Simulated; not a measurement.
# One shape, several levels: C6H7N (3-methylpyridine)

We compute a comparison of 5 runs (B2PLYP/6-31G*, BHLYP/6-31G*, CAM-B3LYP/6-31G*, r2SCAN/6-31G*, wB97X/6-31G*) of C6H7N (3-methylpyridine). 

Program for the calculation: unnamed code.

49 further runs of the same task are left out: 49 set aside as unsound or not needed. Runs told in other sessions of the task aren't counted.

## 1. The molecule

C6H7N has 14 atoms, charge 0, and is taken as a singlet. As SMILES, `Cc1cccnc1`. One bond was lengthened or shortened from a relaxed shape.

Bond lengths: C1–C2 1.496 Å, C2–C3 1.390 Å, C3–C4 1.383 Å, C4–C5 1.387 Å, C5–N6 1.327 Å, C2–C7 1.391 Å, N6–C7 1.328 Å, C1–H8 1.093 Å, C1–H9 1.093 Å, C1–H10 1.091 Å, C3–H11 1.086 Å, C4–H12 1.084 Å, C5–H13 1.250 Å, C7–H14 1.088 Å. Some angles: C1–C2–C3 121.9°, C1–C2–C7 121.4°, C3–C2–C7 116.7°, C2–C3–C4 119.5°, C3–C4–C5 118.5°, C4–C5–N6 123.1°, C5–N6–C7 117.5°, C2–C7–N6 124.6°, C2–C1–H8 111.2°, C2–C1–H9 111.2°.

## 2. A single-point energy at B2PLYP/6-31G(d) (spherical functions) (run 1)

job.yaml

```yaml
crystal:
  periodic: [false, false, false]
  atoms:
    - {symbol: C, position_ang: [0.545497, -1.635640, 1.431899]}
    - {symbol: C, position_ang: [0.245107, -0.528260, 0.472459]}
    - {symbol: C, position_ang: [-1.050433, -0.252310, 0.049659]}
    - {symbol: C, position_ang: [-1.271143, 0.784220, -0.838581]}
    - {symbol: C, position_ang: [-0.182043, 1.520650, -1.282031]}
    - {symbol: "N", position_ang: [1.063107, 1.277730, -0.894341]}
    - {symbol: C, position_ang: [1.255597, 0.278610, -0.041281]}
    - {symbol: H, position_ang: [0.222867, -2.601830, 1.034829]}
    - {symbol: H, position_ang: [0.027907, -1.486430, 2.383289]}
    - {symbol: H, position_ang: [1.615017, -1.698180, 1.638479]}
    - {symbol: H, position_ang: [-1.880783, -0.848260, 0.415999]}
    - {symbol: H, position_ang: [-2.270053, 1.021660, -1.184881]}
    - {symbol: H, position_ang: [-0.339560, 2.465350, -2.084670]}
    - {symbol: H, position_ang: [2.286017, 0.100700, 0.260269]}
basis:
  gaussian:
    orbitals: 6-31G_st_-spherical.json
hamiltonian:
  xc: {name: B2PLYP}
correlation:
  frozen_orbitals: {C: 1, H: 0, "N": 1}
accuracy: high
output:
  orbitals: {seedname: orbitals}
```

The basis set 6-31G* is read from a file made from the Basis Set Exchange's data (not shown).

Run with:

```console
$ dft run job.yaml --threads 1 --pin off --max-ram 3480MiB --events-out events.jsonl --progress --plain --runs-dir runs
```

The log of the run:

```text
Warning: RAYON_NUM_THREADS=1 ignored (pool sized by the plan → 1); use --threads N
Functional definition: B2PLYP
  name "B2PLYP"
  parameter a = 0.53
  parameter c = 0.27
  exchange = (1 - a)*b88_x + a*exact_x
  correlation = (1 - c)*lyp_c + c*(mp2_os + mp2_ss)
2824 factors; integrals over basis functions are off by at most 4.8e-9 eV
mean field evaluation 1: about -7804.3989 eV, gradient 3.9e1 eV
mean field evaluation 2: about -7804.3894 eV, gradient 3.9e1 eV
mean field evaluation 4: about -7808.3159 eV, gradient 5.2e0 eV
mean field evaluation 8: about -7808.3771 eV, gradient 1.7e-1 eV
mean field evaluation 16: about -7808.3772 eV, gradient 7.2e-5 eV
mean field -7808.37723650 eV, -286.9525707330 hartree, gradient 7.8e-8 eV, S^2 0.000000; 0 other end points of the search recorded, 0 dependent functions left out
7 core orbitals not correlated: weight in the atoms' cores, before any rotation towards them, 1.000 or more for the frozen orbitals, at most 0.000 for the correlated occupied ones
reference -7808.37726112 eV, -286.9525716381 hartree; 18, 18 occupied and 87, 87 virtual orbitals, 2824 factors
second order -30.63545252 eV of doubles, -0.00000000 eV of singles
Total energy: -7816.64883331 eV, -287.2565463091 hartree
```

Run time: 21 s. Hardware: 1 thread of Intel Xeon Platinum 8259CL at 2.50GHz (Skylake/Cascade Lake), shared host; peak memory 0.5 GiB.

## 3. The energy at BHLYP/6-31G(d) (spherical functions) (run 2)

Edit job.yaml of step 2 so:

```diff
@@ -1 +1,4 @@
+basis:
+  gaussian:
+    orbitals: 6-31G_st_-spherical.json
 crystal:
@@ -8,3 +11,3 @@
     - {symbol: C, position_ang: [-0.182043, 1.520650, -1.282031]}
-    - {symbol: "N", position_ang: [1.063107, 1.277730, -0.894341]}
+    - {symbol: N, position_ang: [1.063107, 1.277730, -0.894341]}
     - {symbol: C, position_ang: [1.255597, 0.278610, -0.041281]}
@@ -17,11 +20,5 @@
     - {symbol: H, position_ang: [2.286017, 0.100700, 0.260269]}
-basis:
-  gaussian:
-    orbitals: 6-31G_st_-spherical.json
 hamiltonian:
-  xc: {name: B2PLYP}
-correlation:
-  frozen_orbitals: {C: 1, H: 0, "N": 1}
+  xc: {name: BHLYP}
+output: {orbitals: {seedname: orbitals}}
 accuracy: high
-output:
-  orbitals: {seedname: orbitals}
```

The basis set 6-31G* is read from a file made from the Basis Set Exchange's data (not shown).

Run with:

```console
$ dft run job.yaml --threads 1 --pin off --max-ram 3480MiB --events-out events.jsonl --progress --plain --runs-dir runs
```

The log of the run:

```text
Warning: RAYON_NUM_THREADS=1 ignored (pool sized by the plan → 1); use --threads N
Functional definition: BHLYP
  name "BHLYP"
  parameter a = 0.5
[... 1 set-up line as earlier in the session ...]
  correlation = lyp_c
2824 factors; integrals over basis functions are off by at most 4.8e-9 eV
mean field evaluation 1: about -7816.4103 eV, gradient 4.1e1 eV
mean field evaluation 2: about -7818.3171 eV, gradient 3.2e1 eV
mean field evaluation 4: about -7820.6674 eV, gradient 2.9e0 eV
mean field evaluation 8: about -7820.6753 eV, gradient 1.8e-1 eV
mean field evaluation 16: about -7820.6754 eV, gradient 7.7e-5 eV
mean field -7820.67536973 eV, -287.4045187934 hartree, gradient 8.1e-8 eV, S^2 0.000000; 0 other end points of the search recorded, 0 dependent functions left out
reference -7820.67539597 eV, -287.4045197576 hartree; 25, 25 occupied and 87, 87 virtual orbitals, 2824 factors
Total energy: -7820.67539597 eV, -287.4045197576 hartree
```

Wall time 16 s (1 thread of Intel Xeon Platinum 8259CL at 2.50GHz (Skylake/Cascade Lake), shared host); peak memory 0.5 GiB.

Run 3 isn't shown in full; the table further down has it.

## 4. A single-point energy at r2SCAN/6-31G(d) (spherical functions) (run 4)

in.yaml

```yaml
crystal:
  periodic: [false, false, false]
  atoms:
    - {symbol: C, position_ang: [0.545497, -1.635640, 1.431899]}
    - {symbol: C, position_ang: [0.245107, -0.528260, 0.472459]}
    - {symbol: C, position_ang: [-1.050433, -0.252310, 0.049659]}
    - {symbol: C, position_ang: [-1.271143, 0.784220, -0.838581]}
    - {symbol: C, position_ang: [-0.182043, 1.520650, -1.282031]}
    - {symbol: "N", position_ang: [1.063107, 1.277730, -0.894341]}
    - {symbol: C, position_ang: [1.255597, 0.278610, -0.041281]}
    - {symbol: H, position_ang: [0.222867, -2.601830, 1.034829]}
    - {symbol: H, position_ang: [0.027907, -1.486430, 2.383289]}
    - {symbol: H, position_ang: [1.615017, -1.698180, 1.638479]}
    - {symbol: H, position_ang: [-1.880783, -0.848260, 0.415999]}
    - {symbol: H, position_ang: [-2.270053, 1.021660, -1.184881]}
    - {symbol: H, position_ang: [-0.339560, 2.465350, -2.084670]}
    - {symbol: H, position_ang: [2.286017, 0.100700, 0.260269]}
basis:
  gaussian: {orbitals: 6-31G_st_-spherical.json}
magnetization: {spin_polarized: false, initial_magnetization: 0}
hamiltonian: {xc: r2scan}
accuracy: high
output: {orbitals: {seedname: orbitals}}
```

The basis set 6-31G* is read from a file made from the Basis Set Exchange's data (not shown).

Run with:

```console
$ dft run in.yaml --threads 1 --pin off --max-ram 3480MiB --events-out events.jsonl --progress --plain --runs-dir runs
```

The log of the run:

```text
Warning: RAYON_NUM_THREADS=1 ignored (pool sized by the plan → 1); use --threads N
Functional definition: r2SCAN
  name "r2SCAN"
  parameter k0 = 0.174
  parameter k1 = 0.065
  parameter a1 = 4.9479
  exchange = r2scan_x(k0 = k0, k1 = k1, a1 = a1)
  correlation = r2scan_c
2824 factors; integrals over basis functions are off by at most 4.8e-9 eV
mean field evaluation 1: about -7812.7162 eV, gradient 5.6e1 eV
mean field evaluation 2: about -7809.0809 eV, gradient 6.8e1 eV
mean field evaluation 4: about -7820.7574 eV, gradient 5.6e0 eV
mean field evaluation 8: about -7820.8208 eV, gradient 2.3e-1 eV
mean field evaluation 16: about -7820.8209 eV, gradient 4.4e-5 eV
mean field -7820.82091997 eV, -287.4098676662 hartree, gradient 8.8e-8 eV, S^2 0.000000; 0 other end points of the search recorded, 0 dependent functions left out
reference -7820.82092056 eV, -287.4098676878 hartree; 25, 25 occupied and 87, 87 virtual orbitals, 2824 factors
Total energy: -7820.82092056 eV, -287.4098676878 hartree
```

It took 21 s on 1 thread of Intel Xeon Platinum 8259CL at 2.50GHz (Skylake/Cascade Lake), shared host; peak memory 0.47 GiB.

## 5. The energy at wB97X/6-31G(d) (spherical functions) (run 5)

job.yaml

```yaml
crystal:
  periodic: [false, false, false]
  atoms:
    - symbol: C
      position_ang: [0.545497, -1.635640, 1.431899]
    - symbol: C
      position_ang: [0.245107, -0.528260, 0.472459]
    - symbol: C
      position_ang: [-1.050433, -0.252310, 0.049659]
    - symbol: C
      position_ang: [-1.271143, 0.784220, -0.838581]
    - symbol: C
      position_ang: [-0.182043, 1.520650, -1.282031]
    - symbol: N
      position_ang: [1.063107, 1.277730, -0.894341]
    - symbol: C
      position_ang: [1.255597, 0.278610, -0.041281]
    - symbol: H
      position_ang: [0.222867, -2.601830, 1.034829]
    - symbol: H
      position_ang: [0.027907, -1.486430, 2.383289]
    - symbol: H
      position_ang: [1.615017, -1.698180, 1.638479]
    - symbol: H
      position_ang: [-1.880783, -0.848260, 0.415999]
    - symbol: H
      position_ang: [-2.270053, 1.021660, -1.184881]
    - symbol: H
      position_ang: [-0.339560, 2.465350, -2.084670]
    - symbol: H
      position_ang: [2.286017, 0.100700, 0.260269]
basis:
  gaussian:
    orbitals: 6-31G_st_-spherical.json
total_charge: 0
hamiltonian:
  xc: {name: wB97X}
accuracy: high
output: {orbitals: {seedname: orbitals}}
```

The basis set 6-31G* is read from a file made from the Basis Set Exchange's data (not shown).

Run with:

```console
$ dft run job.yaml --threads 1 --pin off --max-ram 3480MiB --events-out events.jsonl --progress --plain --runs-dir runs
```

The log of the run (excerpt; [...] marks lines left out):

```text
Warning: RAYON_NUM_THREADS=1 ignored (pool sized by the plan → 1); use --threads N
Functional definition: wB97X
  name "wB97X"
[...]
      + exact_x_lr(omega)
[...]
      + integral(e_c_pw_opposite_spin*poly(b97_u_opposite, 1, cos1, cos2, cos3, cos4))
2824 factors; integrals over basis functions are off by at most 4.8e-9 eV
428 factors; integrals over basis functions are off by at most 1.8e-9 eV
[...]
mean field -7823.42666134 eV, -287.5056268953 hartree, gradient 8.3e-8 eV, S^2 0.000000; 0 other end points of the search recorded, 0 dependent functions left out
reference -7823.42665888 eV, -287.5056268048 hartree; 25, 25 occupied and 87, 87 virtual orbitals, 2824 factors
Total energy: -7823.42665888 eV, -287.5056268048 hartree
```

Run time: 48 s. Hardware: 1 thread of Intel Xeon Platinum 8259CL at 2.50GHz (Skylake/Cascade Lake), shared host; peak memory 0.8 GiB.

## 6. All runs side by side

```tsv
run	level	frozen core orbitals	energy (Eh)	HOMO energy (eV)	LUMO energy (eV)	HOMO–LUMO gap (eV)	wall time
1	B2PLYP/6-31G* (spherical functions)	7	-287.256546	-7.82	1.06	8.88	21 s
2	BHLYP/6-31G* (spherical functions)	–	-287.404520	-7.93	0.72	8.65	16 s
3	CAM-B3LYP/6-31G* (spherical functions)	–	-287.417764	-8.31	0.81	9.12	18 s
4	r2SCAN/6-31G* (spherical functions)	–	-287.409868	-5.84	-1.24	4.60	21 s
5	wB97X/6-31G* (spherical functions)	–	-287.505627	-9.33	1.75	11.08	48 s
```

## 7. Summary of results

| quantity | value |
| --- | --- |
| run 5: total energy | -287.50563 Eh |
| run 5: HOMO energy | -9.33 eV |
| run 5: LUMO energy | 1.75 eV |
| run 5: HOMO–LUMO gap | 11.08 eV |

The HOMO–LUMO gap runs from 4.60 eV (r2SCAN/6-31G*) to 11.08 eV (wB97X/6-31G*). Totals of different functionals can't be ranked against each other. All runs together took 2.1 min, the longest 48 s.
